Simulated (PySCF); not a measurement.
# Zr-, Zr: excitation energies in aug-cc-pVDZ-PP with ECP28, part 3 of 4

Aim: the excitation energy of zirconium from differences of total energies, at each level of theory, and how far each lands from the tabulated value where there is one.

PySCF 2.14.0; aug-cc-pVDZ-PP with ECP28, a scalar-relativistic core potential. The scripts are equivalent inputs of a driver's runs.

### Step 6. Zr [Kr] 4d1 5s2 5p1: the ladder of methods

**UHF**

input.py

```python
from pyscf import gto, scf, dft, mp, cc
import basis_set_exchange as bse
txt = bse.get_basis("aug-cc-pVDZ-PP", elements=["Zr"], fmt="nwchem", header=False)
cut = txt.index("\nECP")
mol = gto.M(atom="Zr 0 0 0", charge=0, spin=2, symmetry="D2h",
            basis=gto.basis.parse(txt[:cut]),
            ecp={"Zr": gto.basis.parse_ecp(txt[cut:])})
mf = scf.UHF(mol)
mf.irrep_nelec = {'Ag': (2, 2), 'B1g': (1, 0), 'B1u': (2, 1), 'B2u': (1, 1), 'B3u': (1, 1)}
mf.kernel()
```

Standard output:

```text
damping factor = 0
level_shift factor = 0
DIIS = <class 'pyscf.scf.diis.CDIIS'>
diis_start_cycle = 1
diis_space = 10
diis_damp = 0
SCF conv_tol = 1e-09
SCF conv_tol_grad = None
number electrons alpha = 7  beta = 5
cycle= 1 E= -46.1983574054613  delta_E= -0.00488  |g|= 0.0202  |ddm|= 0.0773
cycle= 2 E= -46.199853831819  delta_E= -0.0015  |g|= 0.0146  |ddm|= 0.0524
cycle= 3 E= -46.2015060763631  delta_E= -0.00165  |g|= 0.0154  |ddm|= 0.0697
cycle= 4 E= -46.1986739414361  delta_E= 0.00283  |g|= 0.0127  |ddm|= 0.151
cycle= 5 E= -46.1959867991636  delta_E= 0.00269  |g|= 0.00959  |ddm|= 0.254
cycle= 6 E= -46.1961593824388  delta_E= -0.000173  |g|= 0.0109  |ddm|= 0.162
cycle= 7 E= -46.1958665763888  delta_E= 0.000293  |g|= 0.00584  |ddm|= 0.13
cycle= 8 E= -46.1962466339826  delta_E= -0.00038  |g|= 0.00399  |ddm|= 0.0647
cycle= 9 E= -46.1965974966654  delta_E= -0.000351  |g|= 0.004  |ddm|= 0.16
cycle= 10 E= -46.1966143960309  delta_E= -1.69e-05  |g|= 0.00168  |ddm|= 0.0403
cycle= 11 E= -46.1966194353799  delta_E= -5.04e-06  |g|= 0.000215  |ddm|= 0.0177
cycle= 12 E= -46.1966192937468  delta_E= 1.42e-07  |g|= 0.000172  |ddm|= 0.00961
cycle= 13 E= -46.1966194167843  delta_E= -1.23e-07  |g|= 7.38e-05  |ddm|= 0.0035
cycle= 14 E= -46.1966194197321  delta_E= -2.95e-09  |g|= 1.83e-05  |ddm|= 0.000903
cycle= 15 E= -46.1966194200788  delta_E= -3.47e-10  |g|= 5.24e-06  |ddm|= 0.000203
converged SCF energy = -46.1966194200788  <S^2> = 2.0766724  2S+1 = 3.0506867
```

CPU time 0.69 s on a shared host, the integrals not counted.

Orbital energies by shell (radii are means over both spins):

```
shell  electrons  mean orbital energy (eV)  spread (eV)  rms radius (bohr)
 4s α          1                   -72.811            0               1.30
 4s β          1                   -71.620            0               1.30
 4p α          3                   -45.183        1.085               1.46
 4p β          3                   -43.613        0.843               1.46
 4d α          1                   -11.774            0               2.20
 5s α          1                    -8.476            0               3.87
 5s β          1                    -6.995            0               3.87
 5p α          1                    -4.543            0               5.06
```

⟨S²⟩ = 2.077, ⟨L²⟩ = 8.57.

⟨L²⟩ = 8.57 against 12 for a pure F term, so this real determinant mixes terms. Energies and moments cover only the electrons outside the core potential.

**LDA**

input.py, as changed from the run before:

```diff
@@ -7,3 +7,3 @@
             ecp={"Zr": gto.basis.parse_ecp(txt[cut:])})
-mf = scf.UHF(mol)
+mf = dft.UKS(mol, xc="LDA,VWN")
 mf.irrep_nelec = {'Ag': (2, 2), 'B1g': (1, 0), 'B1u': (2, 1), 'B2u': (1, 1), 'B3u': (1, 1)}
```

Standard output:

```text
damping factor = 0
level_shift factor = 0
DIIS = <class 'pyscf.scf.diis.CDIIS'>
diis_start_cycle = 1
diis_space = 10
diis_damp = 0
SCF conv_tol = 1e-09
SCF conv_tol_grad = None
number electrons alpha = 7  beta = 5
XC functionals = LDA,VWN
    P. A. M. Dirac.,  Math. Proc. Cambridge Philos. Soc. 26, 376 (1930)
    F. Bloch.,  Z. Phys. 57, 545 (1929)
    S. H. Vosko, L. Wilk, and M. Nusair.,  Can. J. Phys. 58, 1200 (1980)
cycle= 1 E= -46.4987713476471  delta_E= -0.00609  |g|= 0.0118  |ddm|= 1.04
cycle= 2 E= -46.4988387507477  delta_E= -6.74e-05  |g|= 0.00733  |ddm|= 0.126
cycle= 3 E= -46.4988103272138  delta_E= 2.84e-05  |g|= 0.00305  |ddm|= 0.0804
cycle= 4 E= -46.4986201617031  delta_E= 0.00019  |g|= 0.00515  |ddm|= 0.0653
cycle= 5 E= -46.4988554652942  delta_E= -0.000235  |g|= 0.00422  |ddm|= 0.0774
cycle= 6 E= -46.4990207411638  delta_E= -0.000165  |g|= 0.00479  |ddm|= 0.117
cycle= 7 E= -46.4989711525126  delta_E= 4.96e-05  |g|= 0.00446  |ddm|= 0.035
cycle= 8 E= -46.4988192096544  delta_E= 0.000152  |g|= 0.00609  |ddm|= 0.0795
cycle= 9 E= -46.4988607296673  delta_E= -4.15e-05  |g|= 0.00585  |ddm|= 0.0195
cycle= 10 E= -46.4987899812727  delta_E= 7.07e-05  |g|= 0.00694  |ddm|= 0.0301
[... 98 lines left out ...]
cycle= 43 E= -46.5029311980459  delta_E= -0.00657  |g|= 0.0919  |ddm|= 0.946
cycle= 44 E= -46.5058726686713  delta_E= -0.00294  |g|= 0.0666  |ddm|= 0.394
cycle= 45 E= -46.5034835378269  delta_E= 0.00239  |g|= 0.0353  |ddm|= 0.906
cycle= 46 E= -46.5039321328039  delta_E= -0.000449  |g|= 0.0305  |ddm|= 0.0725
cycle= 47 E= -46.5093188486628  delta_E= -0.00539  |g|= 0.0322  |ddm|= 0.912
cycle= 48 E= -46.5042181314879  delta_E= 0.0051  |g|= 0.0242  |ddm|= 0.903
cycle= 49 E= -46.5100187556536  delta_E= -0.0058  |g|= 0.0244  |ddm|= 0.906
cycle= 50 E= -46.5040899192128  delta_E= 0.00593  |g|= 0.0247  |ddm|= 0.904
cycle= 51 E= -46.5102523000089  delta_E= -0.00616  |g|= 0.023  |ddm|= 0.904
cycle= 52 E= -46.5039647559398  delta_E= 0.00629  |g|= 0.025  |ddm|= 0.904
[... the stored log ends here ...]
```

It used 10 s of CPU time after the integrals (shared host).

This run did not converge, so its energy enters no difference.

**PBE**

input.py, as changed from the run before:

```diff
@@ -7,3 +7,3 @@
             ecp={"Zr": gto.basis.parse_ecp(txt[cut:])})
-mf = dft.UKS(mol, xc="LDA,VWN")
+mf = dft.UKS(mol, xc="PBE")
 mf.irrep_nelec = {'Ag': (2, 2), 'B1g': (1, 0), 'B1u': (2, 1), 'B2u': (1, 1), 'B3u': (1, 1)}
```

Standard output:

```text
damping factor = 0
level_shift factor = 0
DIIS = <class 'pyscf.scf.diis.CDIIS'>
diis_start_cycle = 1
diis_space = 10
diis_damp = 0
SCF conv_tol = 1e-09
SCF conv_tol_grad = None
number electrons alpha = 7  beta = 5
XC functionals = PBE
    J. P. Perdew, K. Burke, and M. Ernzerhof.,  Phys. Rev. Lett. 77, 3865 (1996)
    J. P. Perdew, K. Burke, and M. Ernzerhof.,  Phys. Rev. Lett. 78, 1396 (1997)
    J. P. Perdew, K. Burke, and M. Ernzerhof.,  Phys. Rev. Lett. 77, 3865 (1996)
    J. P. Perdew, K. Burke, and M. Ernzerhof.,  Phys. Rev. Lett. 78, 1396 (1997)
cycle= 1 E= -46.632990119737  delta_E= -0.00446  |g|= 0.0187  |ddm|= 0.517
cycle= 2 E= -46.63314368509  delta_E= -0.000154  |g|= 0.011  |ddm|= 0.294
cycle= 3 E= -46.6331613729607  delta_E= -1.77e-05  |g|= 0.00548  |ddm|= 0.143
cycle= 4 E= -46.6330081584804  delta_E= 0.000153  |g|= 0.0041  |ddm|= 0.084
cycle= 5 E= -46.6326852869373  delta_E= 0.000323  |g|= 0.00764  |ddm|= 0.136
cycle= 6 E= -46.6330692417334  delta_E= -0.000384  |g|= 0.00541  |ddm|= 0.19
cycle= 7 E= -46.6332292488795  delta_E= -0.00016  |g|= 0.0112  |ddm|= 0.156
cycle= 8 E= -46.6330950256007  delta_E= 0.000134  |g|= 0.00635  |ddm|= 0.134
cycle= 9 E= -46.6330918525494  delta_E= 3.17e-06  |g|= 0.00607  |ddm|= 0.00547
cycle= 10 E= -46.6330922489402  delta_E= -3.96e-07  |g|= 0.00606  |ddm|= 0.000283
[... 96 lines left out ...]
cycle= 40 E= -46.6370532817525  delta_E= 0.00738  |g|= 0.0586  |ddm|= 0.907
cycle= 41 E= -46.6478722854167  delta_E= -0.0108  |g|= 0.0623  |ddm|= 0.969
cycle= 42 E= -46.6393802765361  delta_E= 0.00849  |g|= 0.0304  |ddm|= 0.924
cycle= 43 E= -46.6505588799693  delta_E= -0.0112  |g|= 0.0375  |ddm|= 0.919
cycle= 44 E= -46.6397515787011  delta_E= 0.0108  |g|= 0.0262  |ddm|= 0.917
cycle= 45 E= -46.6517239692323  delta_E= -0.012  |g|= 0.0237  |ddm|= 0.917
cycle= 46 E= -46.6520991220942  delta_E= -0.000375  |g|= 0.0213  |ddm|= 0.0486
cycle= 47 E= -46.6525376031793  delta_E= -0.000438  |g|= 0.0166  |ddm|= 0.0625
cycle= 48 E= -46.6528248792943  delta_E= -0.000287  |g|= 0.0144  |ddm|= 0.0434
cycle= 49 E= -46.6531412608203  delta_E= -0.000316  |g|= 0.00992  |ddm|= 0.0768
[... the stored log ends here ...]
```

CPU time 21 s on a shared host, the integrals not counted.

This run did not converge, so its energy enters no difference.

**PBE0**

input.py, as changed from the run before:

```diff
@@ -7,3 +7,3 @@
             ecp={"Zr": gto.basis.parse_ecp(txt[cut:])})
-mf = dft.UKS(mol, xc="PBE")
+mf = dft.UKS(mol, xc="PBE0")
 mf.irrep_nelec = {'Ag': (2, 2), 'B1g': (1, 0), 'B1u': (2, 1), 'B2u': (1, 1), 'B3u': (1, 1)}
```

Standard output:

```text
damping factor = 0
level_shift factor = 0
DIIS = <class 'pyscf.scf.diis.CDIIS'>
diis_start_cycle = 1
diis_space = 10
diis_damp = 0
SCF conv_tol = 1e-09
SCF conv_tol_grad = None
number electrons alpha = 7  beta = 5
XC functionals = PBE0
    C. Adamo and V. Barone.,  J. Chem. Phys. 110, 6158 (1999)
    M. Ernzerhof and G. E. Scuseria.,  J. Chem. Phys. 110, 5029 (1999)
cycle= 1 E= -46.6210564574522  delta_E= -0.00404  |g|= 0.0136  |ddm|= 0.394
cycle= 2 E= -46.6222089232787  delta_E= -0.00115  |g|= 0.0101  |ddm|= 0.196
cycle= 3 E= -46.6240174301031  delta_E= -0.00181  |g|= 0.013  |ddm|= 0.108
cycle= 4 E= -46.6208158921742  delta_E= 0.0032  |g|= 0.00461  |ddm|= 0.241
cycle= 5 E= -46.620750691264  delta_E= 6.52e-05  |g|= 0.00237  |ddm|= 0.0675
cycle= 6 E= -46.6207536244522  delta_E= -2.93e-06  |g|= 0.00102  |ddm|= 0.0336
cycle= 7 E= -46.6207551717744  delta_E= -1.55e-06  |g|= 0.000515  |ddm|= 0.0155
cycle= 8 E= -46.6207559626422  delta_E= -7.91e-07  |g|= 0.000521  |ddm|= 0.00265
cycle= 9 E= -46.6207662907604  delta_E= -1.03e-05  |g|= 0.000397  |ddm|= 0.0596
cycle= 10 E= -46.6207663956902  delta_E= -1.05e-07  |g|= 7.72e-05  |ddm|= 0.00328
cycle= 11 E= -46.620766414457  delta_E= -1.88e-08  |g|= 2.86e-05  |ddm|= 0.00417
cycle= 12 E= -46.6207664198534  delta_E= -5.4e-09  |g|= 1.59e-06  |ddm|= 0.0014
cycle= 13 E= -46.6207664198782  delta_E= -2.48e-11  |g|= 1.73e-07  |ddm|= 8.96e-05
converged SCF energy = -46.6207664198782  <S^2> = 2.0074669  2S+1 = 3.0049738
```

It used 1.7 s of CPU time after the integrals (shared host).

**r2SCAN**

input.py, as changed from the run before:

```diff
@@ -7,3 +7,3 @@
             ecp={"Zr": gto.basis.parse_ecp(txt[cut:])})
-mf = dft.UKS(mol, xc="PBE0")
+mf = dft.UKS(mol, xc="R2SCAN")
 mf.irrep_nelec = {'Ag': (2, 2), 'B1g': (1, 0), 'B1u': (2, 1), 'B2u': (1, 1), 'B3u': (1, 1)}
```

Standard output:

```text
damping factor = 0
level_shift factor = 0
DIIS = <class 'pyscf.scf.diis.CDIIS'>
diis_start_cycle = 1
diis_space = 10
diis_damp = 0
SCF conv_tol = 1e-09
SCF conv_tol_grad = None
number electrons alpha = 7  beta = 5
XC functionals = R2SCAN
    J. W. Furness, A. D. Kaplan, J. Ning, J. P. Perdew, and J. Sun.,  J. Phys. Chem. Lett. 11, 8208-8215 (2020)
    J. W. Furness, A. D. Kaplan, J. Ning, J. P. Perdew, and J. Sun.,  J. Phys. Chem. Lett. 11, 9248-9248 (2020)
    J. W. Furness, A. D. Kaplan, J. Ning, J. P. Perdew, and J. Sun.,  J. Phys. Chem. Lett. 11, 8208-8215 (2020)
    J. W. Furness, A. D. Kaplan, J. Ning, J. P. Perdew, and J. Sun.,  J. Phys. Chem. Lett. 11, 9248-9248 (2020)
cycle= 1 E= -46.6374556176469  delta_E= -0.00364  |g|= 0.0177  |ddm|= 0.781
cycle= 2 E= -46.634850183247  delta_E= 0.00261  |g|= 0.0407  |ddm|= 0.466
cycle= 3 E= -46.6377393495074  delta_E= -0.00289  |g|= 0.0204  |ddm|= 0.511
cycle= 4 E= -46.6389861671476  delta_E= -0.00125  |g|= 0.0411  |ddm|= 0.262
cycle= 5 E= -46.6383024289682  delta_E= 0.000684  |g|= 0.0399  |ddm|= 0.0661
cycle= 6 E= -46.638956843395  delta_E= -0.000654  |g|= 0.023  |ddm|= 0.362
cycle= 7 E= -46.6376499482382  delta_E= 0.00131  |g|= 0.0116  |ddm|= 0.22
cycle= 8 E= -46.6374020645486  delta_E= 0.000248  |g|= 0.00854  |ddm|= 0.109
cycle= 9 E= -46.6371847015617  delta_E= 0.000217  |g|= 0.0215  |ddm|= 0.172
cycle= 10 E= -46.6373065204535  delta_E= -0.000122  |g|= 0.0258  |ddm|= 0.0324
[... 93 lines left out ...]
cycle= 37 E= -46.6450228312412  delta_E= -0.000314  |g|= 0.0218  |ddm|= 0.0311
cycle= 38 E= -46.6452825536059  delta_E= -0.00026  |g|= 0.0236  |ddm|= 0.0184
cycle= 39 E= -46.6455643765004  delta_E= -0.000282  |g|= 0.0262  |ddm|= 0.0587
cycle= 40 E= -46.6459359045101  delta_E= -0.000372  |g|= 0.025  |ddm|= 0.0758
cycle= 41 E= -46.6458832036601  delta_E= 5.27e-05  |g|= 0.0296  |ddm|= 0.0957
cycle= 42 E= -46.6458795365623  delta_E= 3.67e-06  |g|= 0.0311  |ddm|= 0.0316
cycle= 43 E= -46.6456505079983  delta_E= 0.000229  |g|= 0.0351  |ddm|= 0.0533
cycle= 44 E= -46.6455456746283  delta_E= 0.000105  |g|= 0.0358  |ddm|= 0.0253
cycle= 45 E= -46.6455231209626  delta_E= 2.26e-05  |g|= 0.0348  |ddm|= 0.0372
cycle= 46 E= -46.6454431362919  delta_E= 8e-05  |g|= 0.0353  |ddm|= 0.00653
[... the stored log ends here ...]
```

It used 41 s of CPU time after the integrals (shared host).

This run did not converge, so its energy enters no difference.

**PBEsol**

input.py, as changed from the run before:

```diff
@@ -7,3 +7,3 @@
             ecp={"Zr": gto.basis.parse_ecp(txt[cut:])})
-mf = dft.UKS(mol, xc="R2SCAN")
+mf = dft.UKS(mol, xc="PBEsol")
 mf.irrep_nelec = {'Ag': (2, 2), 'B1g': (1, 0), 'B1u': (2, 1), 'B2u': (1, 1), 'B3u': (1, 1)}
```

Standard output:

```text
damping factor = 0
level_shift factor = 0
DIIS = <class 'pyscf.scf.diis.CDIIS'>
diis_start_cycle = 1
diis_space = 10
diis_damp = 0
SCF conv_tol = 1e-09
SCF conv_tol_grad = None
number electrons alpha = 7  beta = 5
XC functionals = PBEsol
    J. P. Perdew, A. Ruzsinszky, G. I. Csonka, O. A. Vydrov, G. E. Scuseria, L. A. Constantin, X. Zhou, and K. Burke.,  Phys. Rev. Lett. 100, 136406 (2008)
    J. P. Perdew, A. Ruzsinszky, G. I. Csonka, O. A. Vydrov, G. E. Scuseria, L. A. Constantin, X. Zhou, and K. Burke.,  Phys. Rev. Lett. 100, 136406 (2008)
cycle= 1 E= -46.5375068053106  delta_E= -0.00491  |g|= 0.0141  |ddm|= 0.461
cycle= 2 E= -46.5375433678546  delta_E= -3.66e-05  |g|= 0.0084  |ddm|= 0.215
cycle= 3 E= -46.5375231106825  delta_E= 2.03e-05  |g|= 0.00457  |ddm|= 0.112
cycle= 4 E= -46.537392523407  delta_E= 0.000131  |g|= 0.00489  |ddm|= 0.075
cycle= 5 E= -46.5370575233714  delta_E= 0.000335  |g|= 0.00786  |ddm|= 0.104
cycle= 6 E= -46.5375588645569  delta_E= -0.000501  |g|= 0.00613  |ddm|= 0.213
cycle= 7 E= -46.5376790080649  delta_E= -0.00012  |g|= 0.00954  |ddm|= 0.0927
cycle= 8 E= -46.537517514169  delta_E= 0.000161  |g|= 0.00621  |ddm|= 0.118
cycle= 9 E= -46.5375008844347  delta_E= 1.66e-05  |g|= 0.00604  |ddm|= 0.0111
cycle= 10 E= -46.53749783318  delta_E= 3.05e-06  |g|= 0.00601  |ddm|= 0.00197
[... 94 lines left out ...]
cycle= 40 E= -46.5483532043193  delta_E= -0.0068  |g|= 0.0891  |ddm|= 0.902
cycle= 41 E= -46.5418753768565  delta_E= 0.00648  |g|= 0.0612  |ddm|= 0.898
cycle= 42 E= -46.5500917916179  delta_E= -0.00822  |g|= 0.0733  |ddm|= 0.932
cycle= 43 E= -46.5443000672553  delta_E= 0.00579  |g|= 0.0349  |ddm|= 0.933
cycle= 44 E= -46.5527937083411  delta_E= -0.00849  |g|= 0.0509  |ddm|= 0.909
cycle= 45 E= -46.5448156665812  delta_E= 0.00798  |g|= 0.0267  |ddm|= 0.913
cycle= 46 E= -46.5545167590814  delta_E= -0.0097  |g|= 0.0329  |ddm|= 0.913
cycle= 47 E= -46.5447889991231  delta_E= 0.00973  |g|= 0.0255  |ddm|= 0.909
cycle= 48 E= -46.5550823265673  delta_E= -0.0103  |g|= 0.0268  |ddm|= 0.91
cycle= 49 E= -46.5553505243302  delta_E= -0.000268  |g|= 0.0266  |ddm|= 0.0388
[... the stored log ends here ...]
```

CPU time 19 s on a shared host, the integrals not counted.

This run did not converge, so its energy enters no difference.

**CAM-B3LYP**

input.py, as changed from the run before:

```diff
@@ -7,3 +7,3 @@
             ecp={"Zr": gto.basis.parse_ecp(txt[cut:])})
-mf = dft.UKS(mol, xc="PBEsol")
+mf = dft.UKS(mol, xc="CAMB3LYP")
 mf.irrep_nelec = {'Ag': (2, 2), 'B1g': (1, 0), 'B1u': (2, 1), 'B2u': (1, 1), 'B3u': (1, 1)}
```

Standard output:

```text
damping factor = 0
level_shift factor = 0
DIIS = <class 'pyscf.scf.diis.CDIIS'>
diis_start_cycle = 1
diis_space = 10
diis_damp = 0
SCF conv_tol = 1e-09
SCF conv_tol_grad = None
number electrons alpha = 7  beta = 5
XC functionals = CAMB3LYP
    T. Yanai, D. P. Tew, and N. C. Handy.,  Chem. Phys. Lett. 393, 51 (2004)
cycle= 1 E= -46.5972552813461  delta_E= -0.00487  |g|= 0.0139  |ddm|= 0.608
cycle= 2 E= -46.598021631224  delta_E= -0.000766  |g|= 0.00838  |ddm|= 0.152
cycle= 3 E= -46.5987538652242  delta_E= -0.000732  |g|= 0.00923  |ddm|= 0.0577
cycle= 4 E= -46.5983486301667  delta_E= 0.000405  |g|= 0.00852  |ddm|= 0.0257
cycle= 5 E= -46.5965051373299  delta_E= 0.00184  |g|= 0.00841  |ddm|= 0.232
cycle= 6 E= -46.5965059962251  delta_E= -8.59e-07  |g|= 0.00838  |ddm|= 0.000371
cycle= 7 E= -46.59681714587  delta_E= -0.000311  |g|= 0.00433  |ddm|= 0.115
cycle= 8 E= -46.5969823148901  delta_E= -0.000165  |g|= 0.00184  |ddm|= 0.0448
cycle= 9 E= -46.5971184953498  delta_E= -0.000136  |g|= 0.00193  |ddm|= 0.09
cycle= 10 E= -46.5971214825693  delta_E= -2.99e-06  |g|= 0.000206  |ddm|= 0.019
cycle= 11 E= -46.5971229797043  delta_E= -1.5e-06  |g|= 0.000139  |ddm|= 0.0108
cycle= 12 E= -46.597123078794  delta_E= -9.91e-08  |g|= 1.2e-05  |ddm|= 0.0018
cycle= 13 E= -46.5971230791592  delta_E= -3.65e-10  |g|= 1.05e-06  |ddm|= 0.000115
converged SCF energy = -46.5971230791592  <S^2> = 2.0235504  2S+1 = 3.0156594
```

It used 2 s of CPU time after the integrals (shared host).

**HSE06**

input.py, as changed from the run before:

```diff
@@ -7,3 +7,3 @@
             ecp={"Zr": gto.basis.parse_ecp(txt[cut:])})
-mf = dft.UKS(mol, xc="CAMB3LYP")
+mf = dft.UKS(mol, xc="HSE06")
 mf.irrep_nelec = {'Ag': (2, 2), 'B1g': (1, 0), 'B1u': (2, 1), 'B2u': (1, 1), 'B3u': (1, 1)}
```

Standard output:

```text
damping factor = 0
level_shift factor = 0
DIIS = <class 'pyscf.scf.diis.CDIIS'>
diis_start_cycle = 1
diis_space = 10
diis_damp = 0
SCF conv_tol = 1e-09
SCF conv_tol_grad = None
number electrons alpha = 7  beta = 5
XC functionals = HSE06
    J. Heyd, G. E. Scuseria, and M. Ernzerhof.,  J. Chem. Phys. 118, 8207 (2003)
    J. Heyd, G. E. Scuseria, and M. Ernzerhof.,  J. Chem. Phys. 124, 219906 (2006)
    A. V. Krukau, O. A. Vydrov, A. F. Izmaylov, and G. E. Scuseria.,  J. Chem. Phys. 125, 224106 (2006)
cycle= 1 E= -46.6221133804945  delta_E= -0.00464  |g|= 0.0164  |ddm|= 0.377
cycle= 2 E= -46.6264761160477  delta_E= -0.00436  |g|= 0.0164  |ddm|= 0.277
cycle= 3 E= -46.6316194811039  delta_E= -0.00514  |g|= 0.0229  |ddm|= 0.188
cycle= 4 E= -46.6224726772082  delta_E= 0.00915  |g|= 0.0361  |ddm|= 0.751
cycle= 5 E= -46.6229810017412  delta_E= -0.000508  |g|= 0.028  |ddm|= 0.0962
cycle= 6 E= -46.6213466045954  delta_E= 0.00163  |g|= 0.00581  |ddm|= 0.271
cycle= 7 E= -46.6213452290153  delta_E= 1.38e-06  |g|= 0.00164  |ddm|= 0.0516
cycle= 8 E= -46.6213495016005  delta_E= -4.27e-06  |g|= 0.000736  |ddm|= 0.033
cycle= 9 E= -46.621348494716  delta_E= 1.01e-06  |g|= 0.000703  |ddm|= 0.0144
cycle= 10 E= -46.6213492222619  delta_E= -7.28e-07  |g|= 0.000527  |ddm|= 0.00764
cycle= 11 E= -46.6213520422166  delta_E= -2.82e-06  |g|= 0.000531  |ddm|= 0.0356
cycle= 12 E= -46.6213520927038  delta_E= -5.05e-08  |g|= 2.84e-05  |ddm|= 0.00713
cycle= 13 E= -46.6213521437284  delta_E= -5.1e-08  |g|= 1.85e-05  |ddm|= 0.00476
cycle= 14 E= -46.6213521444789  delta_E= -7.5e-10  |g|= 6.28e-06  |ddm|= 0.000254
converged SCF energy = -46.6213521444789  <S^2> = 2.0061024  2S+1 = 3.0040655
```

It used 3.1 s of CPU time after the integrals (shared host).

**TPSSh**

input.py, as changed from the run before:

```diff
@@ -7,3 +7,3 @@
             ecp={"Zr": gto.basis.parse_ecp(txt[cut:])})
-mf = dft.UKS(mol, xc="HSE06")
+mf = dft.UKS(mol, xc="TPSSH")
 mf.irrep_nelec = {'Ag': (2, 2), 'B1g': (1, 0), 'B1u': (2, 1), 'B2u': (1, 1), 'B3u': (1, 1)}
```

Standard output:

```text
damping factor = 0
level_shift factor = 0
DIIS = <class 'pyscf.scf.diis.CDIIS'>
diis_start_cycle = 1
diis_space = 10
diis_damp = 0
SCF conv_tol = 1e-09
SCF conv_tol_grad = None
number electrons alpha = 7  beta = 5
XC functionals = TPSSH
    V. N. Staroverov, G. E. Scuseria, J. Tao, and J. P. Perdew.,  J. Chem. Phys. 119, 12129 (2003)
cycle= 1 E= -46.6197749174133  delta_E= -0.00686  |g|= 0.0223  |ddm|= 0.674
cycle= 2 E= -46.6294065417745  delta_E= -0.00963  |g|= 0.0283  |ddm|= 0.44
cycle= 3 E= -46.625453025512  delta_E= 0.00395  |g|= 0.028  |ddm|= 0.231
cycle= 4 E= -46.629036756331  delta_E= -0.00358  |g|= 0.0263  |ddm|= 0.268
cycle= 5 E= -46.6275951273855  delta_E= 0.00144  |g|= 0.0235  |ddm|= 0.0884
cycle= 6 E= -46.616389100131  delta_E= 0.0112  |g|= 0.0473  |ddm|= 0.843
cycle= 7 E= -46.6183692863038  delta_E= -0.00198  |g|= 0.0391  |ddm|= 0.135
cycle= 8 E= -46.6219811191104  delta_E= -0.00361  |g|= 0.0438  |ddm|= 0.21
cycle= 9 E= -46.6202976662987  delta_E= 0.00168  |g|= 0.0426  |ddm|= 0.327
cycle= 10 E= -46.6224818916733  delta_E= -0.00218  |g|= 0.0639  |ddm|= 0.274
[... 99 lines left out ...]
cycle= 46 E= -46.617244431649  delta_E= 1.43e-05  |g|= 0.00845  |ddm|= 0.0131
cycle= 47 E= -46.6172206619314  delta_E= 2.38e-05  |g|= 0.00859  |ddm|= 0.0166
cycle= 48 E= -46.6171954243959  delta_E= 2.52e-05  |g|= 0.00842  |ddm|= 0.0178
cycle= 49 E= -46.6172049404362  delta_E= -9.52e-06  |g|= 0.00683  |ddm|= 0.0595
cycle= 50 E= -46.6172416330688  delta_E= -3.67e-05  |g|= 0.00485  |ddm|= 0.0923
cycle= 51 E= -46.6172629946125  delta_E= -2.14e-05  |g|= 0.00445  |ddm|= 0.0153
cycle= 52 E= -46.617280654856  delta_E= -1.77e-05  |g|= 0.00429  |ddm|= 0.0101
cycle= 53 E= -46.6172889241734  delta_E= -8.27e-06  |g|= 0.00457  |ddm|= 0.0177
cycle= 54 E= -46.6172488150805  delta_E= 4.01e-05  |g|= 0.00704  |ddm|= 0.119
cycle= 55 E= -46.6171732758972  delta_E= 7.55e-05  |g|= 0.00961  |ddm|= 0.0983
[... the stored log ends here ...]
```

It used 44 s of CPU time after the integrals (shared host).

This run did not converge, so its energy enters no difference.

(Continued in part 4 of 4.)
